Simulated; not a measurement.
Born–Oppenheimer molecular dynamics of a periodic cell of 23 atoms, Lu6H17 (host LuH3, host structure P-3c1, one H atom removed). It goes on from the last frame of an earlier run, with new velocities.

All numbers below come from DFT PBE-D3(BJ), scalar-relativistic, plane waves, PAW. Settings: accuracy low, cutoff 420 eV, k mesh 2x2x2, fermi-dirac smearing 0.05 eV, no spin polarisation.

```json
{"ensemble": "NVE (velocity Verlet)", "time step": "0.75 fs", "steps asked": "400", "starting velocities drawn for": "1120 K", "seed": "172612"}
```

Frames 7.5 fs apart, positions in Å, forces in eV/Å.

Velocities at 97.5 fs (Å/ps):

```
Lu 2.20 -0.11 0.10
Lu -2.55 3.36 -1.64
Lu -0.27 -1.53 -1.68
Lu 2.62 3.24 -0.05
Lu 1.84 -0.79 1.97
Lu -3.36 -3.43 1.78
H -28.91 -9.96 -1.99
H 18.06 8.29 -26.96
H 3.64 29.32 -28.47
H -13.63 -34.84 -30.43
H 18.19 7.95 10.33
H 12.20 -12.52 -36.49
H -0.81 -27.13 10.99
H 10.52 -4.25 -22.86
H -5.71 2.96 -4.49
H -3.43 -11.50 11.02
H -11.30 -32.91 18.78
H -25.19 -24.17 2.30
H -16.56 5.56 -31.50
H -22.63 -2.74 -16.40
H 1.23 11.56 6.55
H -7.34 -48.90 24.06
H -12.94 13.89 31.19
```

```xyz
23
Lattice="6.0948 0.0000 0.0000 -3.0474 5.2783 0.0000 0.0000 0.0000 6.3777" Properties=species:S:1:pos:R:3:forces:R:3 time_fs=97.5 energy_less_start_eV=1.428 T=619
Lu 4.003 0.108 1.683 -0.38 -1.14 -0.16
Lu 0.944 1.796 1.566 0.16 -0.11 0.62
Lu -2.160 3.721 1.666 0.36 -1.18 -0.24
Lu 2.216 3.196 4.910 -0.79 1.94 -0.25
Lu -0.960 1.764 4.724 -1.27 -0.84 0.50
Lu 2.025 -0.042 4.657 -1.73 -0.04 1.75
H -1.058 5.135 2.572 -0.41 0.25 0.19
H 1.805 3.698 2.681 0.50 -0.04 0.32
H -1.094 1.693 2.449 0.72 0.45 0.98
H 1.102 1.888 5.859 -0.62 -0.85 0.19
H -1.991 3.319 6.038 -0.08 0.21 -0.83
H 3.533 0.232 3.679 1.95 0.35 -0.44
H 1.056 1.917 3.892 0.01 -0.82 -0.75
H 3.903 3.393 3.771 0.43 -0.28 0.04
H 1.921 3.755 0.611 0.28 -0.41 -0.41
H 5.064 1.540 0.711 -0.05 0.67 -1.12
H 2.297 -0.047 0.540 -0.79 -0.07 -0.27
H -0.148 0.216 1.297 0.70 -1.06 0.25
H -0.228 -0.054 4.553 0.66 -0.56 0.24
H 2.899 1.693 2.140 0.18 0.96 -0.35
H 3.253 1.308 5.591 -0.03 0.53 -0.40
H -0.216 3.443 4.698 1.53 0.91 0.05
H 0.113 3.442 1.522 -1.32 1.15 0.07
23
Lattice="6.0948 0.0000 0.0000 -3.0474 5.2783 0.0000 0.0000 0.0000 6.3777" Properties=species:S:1:pos:R:3:forces:R:3 time_fs=105.0 energy_less_start_eV=0.015 T=1114
Lu 4.018 0.106 1.682 -0.34 -0.16 -1.47
Lu 0.924 1.821 1.554 -0.76 0.04 0.11
Lu -2.161 3.707 1.653 0.55 -2.14 -0.46
Lu 2.234 3.223 4.909 -1.02 0.55 -1.23
Lu -0.948 1.756 4.739 -0.27 -0.53 -0.06
Lu 1.998 -0.068 4.672 0.17 -0.33 0.75
H -1.319 5.192 2.629 0.20 0.53 0.01
H 2.027 3.724 2.600 -0.31 -0.11 0.47
H -0.937 1.929 2.493 -0.02 -0.68 0.43
H 0.916 1.497 5.720 0.33 0.33 0.42
H -1.905 3.432 5.881 -0.26 0.17 -0.31
H 3.891 0.213 3.569 -0.25 0.22 1.48
H 1.093 1.609 3.777 0.24 0.61 -0.29
H 4.052 3.295 3.701 -0.04 -0.02 0.44
H 1.918 3.664 0.493 -0.14 -0.18 0.29
H 5.037 1.617 0.503 0.02 0.09 -0.07
H 2.065 -0.245 0.585 0.23 0.75 -0.32
H -0.106 -0.049 1.366 -0.19 1.36 -0.08
H -0.161 -0.152 4.403 0.46 0.08 0.43
H 2.868 1.857 1.947 0.65 -0.10 -0.14
H 3.223 1.480 5.525 -0.24 -0.15 -0.31
H 0.136 3.479 4.880 0.12 0.21 -0.07
H -0.192 3.673 1.764 0.86 -0.52 -0.03
23
Lattice="6.0948 0.0000 0.0000 -3.0474 5.2783 0.0000 0.0000 0.0000 6.3777" Properties=species:S:1:pos:R:3:forces:R:3 time_fs=112.5 energy_less_start_eV=1.191 T=703
Lu 4.033 0.103 1.679 -0.16 0.20 -0.16
Lu 0.902 1.846 1.542 0.37 0.27 -0.03
Lu -2.161 3.688 1.639 0.95 0.06 -0.19
Lu 2.250 3.251 4.904 -0.24 0.81 -1.80
Lu -0.938 1.746 4.755 0.83 0.05 0.12
Lu 1.972 -0.094 4.690 1.88 0.34 0.35
H -1.486 5.448 2.665 0.48 -0.60 -0.45
H 2.127 3.703 2.739 -0.35 0.15 -0.14
H -0.770 1.874 2.730 -0.40 -0.56 -0.78
H 0.847 1.252 5.785 0.28 0.95 0.04
H -1.941 3.597 5.594 -0.07 -0.48 1.05
H 4.175 0.256 3.989 -0.93 -0.75 -0.80
H 1.240 1.571 3.561 0.04 0.93 1.04
H 4.178 3.211 3.785 -0.37 0.53 -0.57
H 1.872 3.491 0.510 0.08 0.41 0.43
H 5.016 1.776 0.323 -0.05 -0.06 1.56
H 1.917 -0.115 0.482 0.66 0.21 0.30
H -0.070 0.169 1.411 -0.34 -0.59 -0.20
H 0.099 -0.239 4.449 -1.03 0.40 0.05
H 3.076 1.952 1.682 -0.61 -0.94 0.11
H 3.117 1.573 5.315 0.37 -0.58 0.15
H 0.468 3.793 5.040 -1.87 -0.36 0.07
H -0.163 3.729 1.994 0.49 -0.39 -0.15
23
Lattice="6.0948 0.0000 0.0000 -3.0474 5.2783 0.0000 0.0000 0.0000 6.3777" Properties=species:S:1:pos:R:3:forces:R:3 time_fs=120.0 energy_less_start_eV=0.304 T=1013
Lu 4.047 0.101 1.674 -0.70 -0.55 0.35
Lu 0.882 1.872 1.532 0.99 -0.70 0.95
Lu -2.158 3.668 1.623 0.42 -0.02 -0.18
Lu 2.264 3.283 4.894 -1.83 1.27 -0.17
Lu -0.925 1.736 4.770 0.10 0.23 0.32
Lu 1.951 -0.120 4.709 0.47 1.30 0.03
H -1.415 5.449 2.530 0.33 -0.30 0.37
H 2.073 3.749 2.820 0.34 0.08 -0.42
H -0.809 1.527 2.675 -0.29 0.02 0.28
H 0.927 1.468 5.865 0.07 0.47 -0.42
H -2.010 3.561 5.772 0.12 -0.17 0.34
H 4.052 0.012 4.120 -0.14 -0.09 -0.59
H 1.384 1.958 3.760 -0.74 -0.68 -0.35
H 4.152 3.341 3.670 0.06 -0.09 0.37
H 1.869 3.522 0.699 0.24 0.44 -0.54
H 4.983 1.914 0.747 0.06 0.02 -0.64
H 2.090 0.120 0.500 0.17 -0.63 0.11
H -0.183 0.214 1.332 0.85 -0.81 -0.42
H -0.052 -0.121 4.554 0.02 0.12 0.09
H 3.026 1.734 1.477 -0.46 0.94 0.37
H 3.163 1.455 5.165 0.15 0.47 0.21
H 0.098 3.797 5.235 0.74 -1.63 0.09
H 0.106 3.596 2.149 -0.98 0.28 -0.17
23
Lattice="6.0948 0.0000 0.0000 -3.0474 5.2783 0.0000 0.0000 0.0000 6.3777" Properties=species:S:1:pos:R:3:forces:R:3 time_fs=127.5 energy_less_start_eV=0.927 T=795
Lu 4.058 0.097 1.671 -0.83 -0.76 0.08
Lu 0.864 1.896 1.523 0.46 -0.92 1.06
Lu -2.154 3.648 1.608 0.60 -0.37 1.09
Lu 2.273 3.318 4.884 -1.85 0.84 -0.18
Lu -0.912 1.727 4.787 -0.75 -0.08 -0.26
Lu 1.932 -0.142 4.729 1.14 0.46 1.02
H -1.181 5.306 2.545 -0.22 0.43 0.23
H 2.158 3.827 2.710 0.06 -0.18 0.04
H -0.927 1.230 2.740 0.68 0.86 0.61
H 1.053 1.886 5.783 -0.04 -1.04 0.28
H -2.042 3.421 6.062 -0.04 0.20 -1.46
H 3.829 -0.325 3.926 0.40 0.24 -0.14
H 1.155 2.037 3.822 -0.46 -0.68 -0.55
H 4.132 3.447 3.711 0.12 -0.41 0.45
H 1.949 3.739 0.651 -0.38 -0.39 -0.42
H 4.976 2.010 0.924 0.03 -0.64 -1.02
H 2.340 0.068 0.552 -0.53 -0.42 -0.57
H -0.010 -0.066 1.062 -0.29 1.44 -0.11
H -0.221 -0.018 4.698 1.04 -0.78 0.12
H 2.822 1.850 1.458 0.99 0.08 0.33
H 3.249 1.497 5.114 -0.62 0.01 -0.06
H -0.045 3.225 5.430 0.71 1.97 -0.18
H -0.056 3.566 2.202 -0.21 0.15 -0.34
23
Lattice="6.0948 0.0000 0.0000 -3.0474 5.2783 0.0000 0.0000 0.0000 6.3777" Properties=species:S:1:pos:R:3:forces:R:3 time_fs=135.0 energy_less_start_eV=0.970 T=779
Lu 4.068 0.091 1.667 -0.57 -0.32 -0.01
Lu 0.848 1.917 1.518 0.68 -0.41 0.66
Lu -2.148 3.627 1.595 0.63 1.13 -0.72
Lu 2.276 3.355 4.872 -2.91 -0.18 -1.38
Lu -0.901 1.718 4.803 -0.31 0.04 1.31
Lu 1.917 -0.163 4.751 2.49 0.46 0.60
H -1.053 5.352 2.652 -0.50 0.24 -0.52
H 2.256 3.830 2.612 -0.46 -0.06 0.30
H -0.817 1.271 2.948 -0.37 -0.12 -1.62
H 1.156 1.828 5.792 -0.15 -0.80 -0.02
H -2.067 3.382 5.805 0.34 0.25 0.50
H 3.792 -0.524 3.674 0.31 0.52 0.56
H 0.727 1.755 3.607 1.14 0.42 0.48
H 4.173 3.357 3.920 0.02 -0.08 -0.92
H 1.872 3.800 0.426 -0.10 -0.23 0.60
H 4.978 1.841 0.625 -0.10 0.06 0.16
H 2.377 -0.194 0.388 -0.08 0.17 0.41
H 0.121 0.174 0.772 -0.29 -0.42 0.73
H 0.030 -0.154 4.886 -0.83 0.64 -0.16
H 2.965 1.992 1.611 -0.34 -1.08 0.09
H 3.109 1.552 5.030 0.33 -0.33 -0.27
H 0.117 3.386 5.496 -0.22 0.41 -0.62
H -0.279 3.608 2.094 1.27 -0.31 -0.18
23
Lattice="6.0948 0.0000 0.0000 -3.0474 5.2783 0.0000 0.0000 0.0000 6.3777" Properties=species:S:1:pos:R:3:forces:R:3 time_fs=142.5 energy_less_start_eV=0.969 T=780
Lu 4.075 0.084 1.664 -0.64 -1.24 -0.81
Lu 0.835 1.937 1.515 1.79 -1.58 0.29
Lu -2.140 3.610 1.581 0.76 0.53 -0.34
Lu 2.271 3.393 4.857 -2.36 -0.76 -1.29
Lu -0.891 1.709 4.822 -0.27 0.33 -0.85
Lu 1.909 -0.182 4.774 1.80 0.85 -0.94
H -1.169 5.496 2.543 -0.23 -0.54 -0.10
H 2.173 3.786 2.641 0.10 -0.10 -0.04
H -0.827 1.349 2.568 -0.09 0.51 0.51
H 1.170 1.413 5.819 -0.33 0.96 0.02
H -1.957 3.451 5.703 -0.14 -0.19 0.68
H 3.914 -0.448 3.688 0.07 0.72 0.48
H 0.808 1.665 3.612 0.62 0.56 0.49
H 4.215 3.241 3.730 -0.09 0.44 -0.28
H 1.753 3.715 0.456 0.46 -0.29 0.34
H 4.934 1.676 0.404 -0.05 0.43 0.95
H 2.338 -0.384 0.396 -0.02 0.41 0.41
H 0.073 0.253 0.815 -0.31 -1.17 0.66
H -0.047 -0.070 5.000 -0.23 -0.21 -0.29
H 3.028 1.748 1.806 -0.50 0.78 -0.21
H 3.093 1.487 4.827 0.38 0.30 0.06
H 0.258 3.822 5.308 -0.04 -1.40 -0.07
H -0.035 3.561 1.893 -0.69 0.65 0.30
23
Lattice="6.0948 0.0000 0.0000 -3.0474 5.2783 0.0000 0.0000 0.0000 6.3777" Properties=species:S:1:pos:R:3:forces:R:3 time_fs=150.0 energy_less_start_eV=0.823 T=831
Lu 4.081 0.073 1.659 -0.73 -0.22 0.10
Lu 0.826 1.952 1.513 1.32 -1.75 0.75
Lu -2.130 3.593 1.565 0.45 -0.60 0.19
Lu 2.258 3.428 4.838 -1.42 -1.62 -0.62
Lu -0.882 1.701 4.839 -0.33 1.04 -0.94
Lu 1.907 -0.199 4.796 1.67 1.29 -0.56
H -1.407 5.402 2.397 0.15 -0.20 0.66
H 2.106 3.705 2.668 0.05 0.13 -0.07
H -0.927 1.643 2.370 -0.19 0.09 1.17
H 1.032 1.405 5.854 -0.03 0.56 0.12
H -1.896 3.449 5.894 -0.40 -0.10 -0.70
H 4.082 -0.025 3.928 -0.15 -0.07 -0.24
H 1.199 1.840 3.840 -0.54 -0.15 -0.38
H 4.229 3.317 3.482 0.05 0.18 1.63
H 1.845 3.511 0.644 0.28 0.22 -0.56
H 4.875 1.714 0.558 0.17 0.12 -0.40
H 2.295 -0.356 0.570 -0.03 0.50 -0.69
H -0.108 -0.134 1.166 0.14 1.19 -0.27
H -0.245 -0.068 4.987 1.22 0.02 -0.06
H 2.863 1.756 1.903 0.34 0.22 -0.23
H 3.222 1.542 4.667 -0.62 0.30 0.55
H 0.296 3.623 5.057 -0.81 -0.58 0.16
H -0.025 3.712 1.832 -0.59 -0.58 0.39
23
Lattice="6.0948 0.0000 0.0000 -3.0474 5.2783 0.0000 0.0000 0.0000 6.3777" Properties=species:S:1:pos:R:3:forces:R:3 time_fs=157.5 energy_less_start_eV=1.181 T=706
Lu 4.084 0.061 1.653 -1.65 0.50 0.65
Lu 0.822 1.961 1.513 0.60 -1.22 1.72
Lu -2.118 3.575 1.550 -0.41 -0.08 0.58
Lu 2.241 3.458 4.817 -1.72 -0.44 -0.05
Lu -0.874 1.696 4.854 -1.32 -0.17 -0.03
Lu 1.910 -0.211 4.815 3.06 1.69 -0.32
H -1.560 5.237 2.560 0.47 0.54 0.38
H 2.056 3.684 2.659 -0.12 0.21 -0.06
H -1.067 1.972 2.703 0.32 -0.74 -0.30
H 0.882 1.692 5.924 0.42 -0.19 -0.42
H -2.026 3.400 5.828 0.08 0.22 0.08
H 4.130 0.298 4.032 -0.70 -1.48 -0.78
H 1.335 1.916 3.886 -0.75 -0.76 -0.56
H 4.223 3.486 3.865 -0.55 -0.43 -0.48
H 2.056 3.405 0.587 -0.47 0.49 -0.25
H 4.892 1.814 0.603 0.09 -0.22 -0.09
H 2.233 -0.091 0.476 0.04 0.02 0.18
H -0.166 -0.051 1.424 0.95 0.74 -0.48
H 0.074 -0.064 4.915 -0.95 0.20 -0.14
H 2.840 1.889 1.891 0.45 -0.62 -0.02
H 3.121 1.720 4.780 0.16 -0.53 0.53
H 0.078 3.227 4.875 0.83 2.34 -0.04
H -0.237 3.696 1.957 1.16 -0.07 -0.10
```

Of the whole run (300 fs, mean temperature of the second half 811 K): The conserved energy stayed within 0.24 meV per atom of its start (net change 0.03 meV per atom), so the integration is sound. A run of 0.3 ps of so small a system gives no equilibrium averages. Limits of this set-up: coarse k mesh, odd electron count without spin, low accuracy level.

Run time: 34 min on 2 threads of Arm Neoverse V1, on a shared host, peak memory 0.71 GiB.
